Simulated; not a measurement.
# BiBr3: the cost of one run

Program: an electronic-structure code. Level of theory: DFT PBE, scalar-relativistic, plane waves, PAW. These are calculated values, not measurements.

## Step 1: The system as given

Symmetry: P6/mmm, No. 191, hexagonal system. Conventional cell: a = 5.030 Å, b = 5.030 Å, c = 7.530 Å, α = 90.00°, β = 90.00°, γ = 120.00°. Bi (site symmetry 6/mmm) has 6 Br at 2.51 Å as nearest neighbours. Around Br (site symmetry mmm) lie 2 Bi at 2.51 Å and 4 Br at 2.51 Å.

Structure file:

```
Bi Br
1.0
     5.02963    0.00000    0.00000
    -2.51482    4.35579    0.00000
     0.00000    0.00000    7.52976
Bi Br
1 3
Direct
  0.00000 0.00000 0.50000
  0.50000 0.00000 0.50000
  0.00000 0.50000 0.50000
  0.50000 0.50000 0.50000
```

Recipe of the guess: random cell by space group and Wyckoff sites (P6/mmm, No. 191). The dimensions are guesses.

## Step 2: The guess as it stands, on a coarse mesh

Contents of input.yaml:

```yaml
crystal:
  lattice:
    - [5.02963286, 0.0, 0.0]
    - [-2.51481643, 4.35578983, 0.0]
    - [0.0, 0.0, 7.52976467]
  atoms:
    - { symbol: Bi, position: [0.0, 0.0, 0.5] }
    - { symbol: Br, position: [0.5, 0.0, 0.5] }
    - { symbol: Br, position: [0.0, 0.5, 0.5] }
    - { symbol: Br, position: [0.5, 0.5, 0.5] }
basis:
  ecutwfc: 420
kpoints:
  mp_grid: { grid: [6, 6, 2] }
hamiltonian:
  xc: pbe
scf:
  occupations: { method: gaussian, width: 0.1 }
  lower_state_search: "off"
output:
  forces: true
  stress: true
  eigenvalues: true
```

Command:

```
$ dft run input.yaml --threads 1 --pin off --max-ram 2048MiB --backend cpu --events-out ev --progress --plain --runs-dir out
```

**Question.** How long does this run take on 1 thread of Arm Neoverse V2, shared host, and how much memory does it need?

About 2.7 s, with a peak of 0.39 GiB.
